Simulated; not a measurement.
# Nd (bcc): from the first guess to the electronic structure

Computed with an electronic-structure code (DFT PBE with spin–orbit coupling, plane waves, PAW (the target; the first runs use scalar-relativistic PBE), unless a step's input says otherwise).

## (1) The structure to begin with

The structure is cubic, space group Im-3m (No. 229). The conventional cell has a = 4.089 Å, b = 4.089 Å, c = 4.089 Å, α = 90.00°, β = 90.00°, γ = 90.00°. Nd (site symmetry m-3m) is surrounded by 8 Nd at 3.54 Å.

Structure file:

```xyz
1
Lattice="-2.0446 2.0446 2.0446 2.0446 -2.0446 2.0446 2.0446 2.0446 -2.0446" Properties=species:S:1:pos:R:3 pbc="T T T"
Nd    0.0000    0.0000    0.0000
```

The moments start at Nd 3.00 μB.

## (2) At the starting volume (PBE, 8×8×8 mesh)

The input, input.yaml:

```yaml
crystal:
  lattice:
    - [-2.0446324983, 2.0446324983, 2.0446324983]
    - [2.0446324983, -2.0446324983, 2.0446324983]
    - [2.0446324983, 2.0446324983, -2.0446324983]
  atoms:
    - { symbol: Nd, position: [0.0, 0.0, 0.0], spin: 3.0 }
basis:
  ecutwfc: 420
  ecutrho_ratio: 4
kpoints:
  mp_grid: { grid: [8, 8, 8] }
hamiltonian:
  xc: pbe
scf:
  occupations: { method: gaussian, width: 0.05 }
output:
  forces: true
  stress: true
  eigenvalues: true
  populations: true
magnetization:
  spin_polarized: true
```

What time and memory should one allow on 4 threads of an Arm CPU, shared host?

About 7.7 s, with a peak of 0.35 GiB.
